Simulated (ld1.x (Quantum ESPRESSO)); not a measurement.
**Pseudopotential generation for O: ultrasoft, LDA (PW92)**

Task: generate the file, and judge it by its errors in other configurations, its logarithmic derivatives, its ghosts and its cutoff.

The numbers are computed with ld1.x (Quantum ESPRESSO) 7.5 (LDA (PW92), scalar-relativistic, spin-unpolarised reference atom).

## 1. Starting point

The settings as typed:

```
element                 : oxygen (O, Z = 8)
type                    : ultrasoft
frozen core             : [He]
valence charge          : 6
reference configuration : 2s2 2p4
partial waves           : 2s (bound): rcut 0.65, rcutus 0.85 bohr; 2s channel at -0.95 Ry: rcut 0.65, rcutus 0.85 bohr; 2p (bound): rcut 1.45, rcutus 1.80 bohr; 2p channel at 2.9 Ry: rcut 1.45, rcutus 1.80 bohr; 3d channel at 0.2 Ry: rcut 2.00, rcutus 2.20 bohr; 3d channel at 1.9 Ry: rcut 2.00, rcutus 2.20 bohr
local potential         : all-electron potential smoothed inside 0.75 bohr (lloc = -1)
core correction         : not asked for
augmentation charge     : built from norm-conserving waves at rcut, not smoothed further
```

An earlier all-electron run gives the scale for the radii.

All-electron outer shells of the reference configuration (LDA (PW92), scalar-relativistic, ld1.x):

```tsv
shell	level (eV)	outermost node (bohr)	outermost maximum (bohr)
1s	-510.87	–	0.13
2s	-23.75	0.28	0.88
2p	-9.20	–	0.82
```

## 2. The generation run

O.in reads:

```
 &input
   title='O', zed=8., rel=1, dft='PW', iswitch=3,
   config='[He] 2s2 2p4 3d-2',
   nld=3, rlderiv=2.40, eminld=-4.0, emaxld=5.0, deld=0.02
 /
 &inputp
   pseudotype=3, tm=.true., lloc=-1, rcloc=0.75,
   nlcc=.false.,
   file_pseudopw='O.UPF', file_wfcaegen='ae.wfc', file_wfcncgen='nc.wfc', file_beta='beta', file_chi='chi', file_wfcusgen='us.wfc'
 /
6
2S  1  0   2.00   0.00  0.65  0.85  0.0
2S  1  0   0.00  -0.95  0.65  0.85  0.0
2P  2  1   4.00   0.00  1.45  1.80  0.0
2P  2  1   0.00   2.90  1.45  1.80  0.0
3D  3  2  -2.00   0.20  2.00  2.20  0.0
3D  3  2  -2.00   1.90  2.00  2.20  0.0
 &test
   configts(1)='2s2 2p4'
 /
```

Run with:

```sh
$ ld1.x < O.in > O.out
```

What the program wrote to O.out (without the banner and most projector matrices):

```text
     Program LD1 v.7.5
     --------------------------- All-electron run ----------------------------

     O
     scalar relativistic calculation

     atomic number is  8.00
     dft =PW   lsd =0 sic =0 latt =0  beta=0.20 tr2=1.0E-14
     Exchange-correlation= PW
                           (   1   4   0   0   0   0   0)
     mesh =1095 r(mesh) =  99.04343 a.u. xmin = -7.00 dx = 0.01250
     1 Ry =  13.60569312 eV, c = 137.03599908

     n l     nl                  e(Ry)          e(Ha)          e(eV)
     1 0     1S 1( 2.00)       -37.5480       -18.7740      -510.8670
     2 0     2S 1( 2.00)        -1.7458        -0.8729       -23.7535
     2 1     2P 1( 4.00)        -0.6760        -0.3380        -9.1976

     final scf error:  1.3E-15 reached in  28 iterations

     Etot =    -149.052510 Ry,     -74.526255 Ha,   -2027.962713 eV

     Ekin =     148.546932 Ry,      74.273466 Ha,    2021.083973 eV
     Encl =    -354.760019 Ry,    -177.380009 Ha,   -4826.755947 eV
     Eh   =      72.705171 Ry,      36.352585 Ha,     989.204239 eV
     Exc  =     -15.544594 Ry,      -7.772297 Ha,    -211.494978 eV

     normalization and overlap integrals

     s(1S/1S) =  1.000000  <r> =   0.2007  <r2> =    0.0544  r(max) =   0.1298
     s(2S/2S) =  1.000000  <r> =   1.1472  <r2> =    1.6041  r(max) =   0.8786
     s(2P/2P) =  1.000000  <r> =   1.2642  <r2> =    2.1308  r(max) =   0.8151

     ------------------------ End of All-electron run ------------------------

     --------------------- Generating US pseudopotential ---------------------

      Generating local potential from pseudized AE potential:
      Matching radius rcloc =   0.7500

      Local pseudo, rcloc= 0.756 Estimated cut-off energy=    42.03 Ry

      Wfc   2S  rcut= 0.651  Using Troullier-Martins method
      Wfc-us  2S rcutus= 0.857  Estimated cut-off energy=    60.23 Ry

      Wfc   2S  rcut= 0.651  Using Troullier-Martins method
      Wfc-us  2S rcutus= 0.857  Estimated cut-off energy=    61.58 Ry

      Wfc   2P  rcut= 1.449  Using Troullier-Martins method
      Wfc-us  2P rcutus= 1.814  Estimated cut-off energy=    24.28 Ry

      Wfc   2P  rcut= 1.449  Using Troullier-Martins method
      Wfc-us  2P rcutus= 1.814  Estimated cut-off energy=    20.89 Ry

      Wfc   3D  rcut= 2.005  Using Troullier-Martins method
      Wfc-us  3D rcutus= 2.216  Estimated cut-off energy=    20.73 Ry

      Wfc   3D  rcut= 2.005  Using Troullier-Martins method
      Wfc-us  3D rcutus= 2.216  Estimated cut-off energy=    22.79 Ry

     ------------------- End of pseudopotential generation -------------------

     [... the all-electron block is printed once more ...]


     Computing logarithmic derivative in   2.40326
     Computing logarithmic derivative in   2.40326
     Computing the partial wave expansion
     R is outside the sphere for l=    0 j= 0.00
     R is outside the sphere for l=    0 j= 0.00
     R is outside the sphere for l=    1 j= 0.00
     R is outside the sphere for l=    1 j= 0.00
     R is outside the sphere for l=    2 j= 0.00
     R is outside the sphere for l=    2 j= 0.00

     ---------------------- Testing the pseudopotential ----------------------

     O
     scalar relativistic calculation

     atomic number is  8.00   valence charge is  6.00
     dft =PW   lsd =0 sic =0 latt =0  beta=0.20 tr2=1.0E-14
     mesh =1095 r(mesh) =  99.04343 xmin = -7.00 dx = 0.01250

     n l     nl             e AE (Ry)        e PS (Ry)    De AE-PS (Ry)
     1 0     2S   1( 2.00)       -1.74585       -1.74588        0.00003
     2 1     2P   1( 4.00)       -0.67601       -0.67601        0.00000

     eps = 8.6E-16  iter =  4

     Etot =    -149.052510 Ry,     -74.526255 Ha,   -2027.962713 eV
     Etotps =   -31.287065 Ry,     -15.643532 Ha,    -425.682205 eV

     Ekin =      10.323604 Ry,       5.161802 Ha,     140.459783 eV
     Encl =     -73.742962 Ry,     -36.871481 Ha,   -1003.324105 eV
     Ehrt =      27.042976 Ry,      13.521488 Ha,     367.938431 eV
     Ecxc =      -6.281618 Ry,      -3.140809 Ha,     -85.465769 eV
     Epseu=      11.370935 Ry,       5.685468 Ha,     154.709456 eV

     ---------------------- End of pseudopotential test ----------------------
```

Run time: 2 s. Hardware: 1 thread of Neoverse-V1, shared host. This counts the later configuration tests of the new file too.

Partial waves on a coarse radial grid (AE all-electron, PS pseudo):

| r (bohr) | 2p AE | 2p PS |
| --- | --- | --- |
| 0.110 | 0.1211 | 0.0169 |
| 0.220 | 0.3307 | 0.0659 |
| 0.330 | 0.5230 | 0.1418 |
| 0.440 | 0.6687 | 0.2367 |
| 0.550 | 0.7656 | 0.3411 |
| 0.660 | 0.8205 | 0.4449 |
| 0.770 | 0.8426 | 0.5388 |
| 0.880 | 0.8407 | 0.6153 |
| 0.990 | 0.8220 | 0.6695 |
| 1.100 | 0.7922 | 0.6995 |
| 1.210 | 0.7555 | 0.7061 |
| 1.320 | 0.7148 | 0.6929 |
| 1.430 | 0.6722 | 0.6650 |
| 1.540 | 0.6293 | 0.6279 |
| 1.650 | 0.5870 | 0.5870 |
| 1.760 | 0.5459 | 0.5459 |
| 1.870 | 0.5065 | 0.5065 |
| 1.980 | 0.4690 | 0.4690 |
| 2.090 | 0.4336 | 0.4336 |
| 2.200 | 0.4003 | 0.4003 |
| 2.310 | 0.3692 | 0.3692 |
| 2.420 | 0.3400 | 0.3400 |
| 2.530 | 0.3130 | 0.3130 |
| 2.640 | 0.2878 | 0.2878 |
| 2.750 | 0.2645 | 0.2645 |
| 2.860 | 0.2429 | 0.2429 |

[end of part 1 of 2]
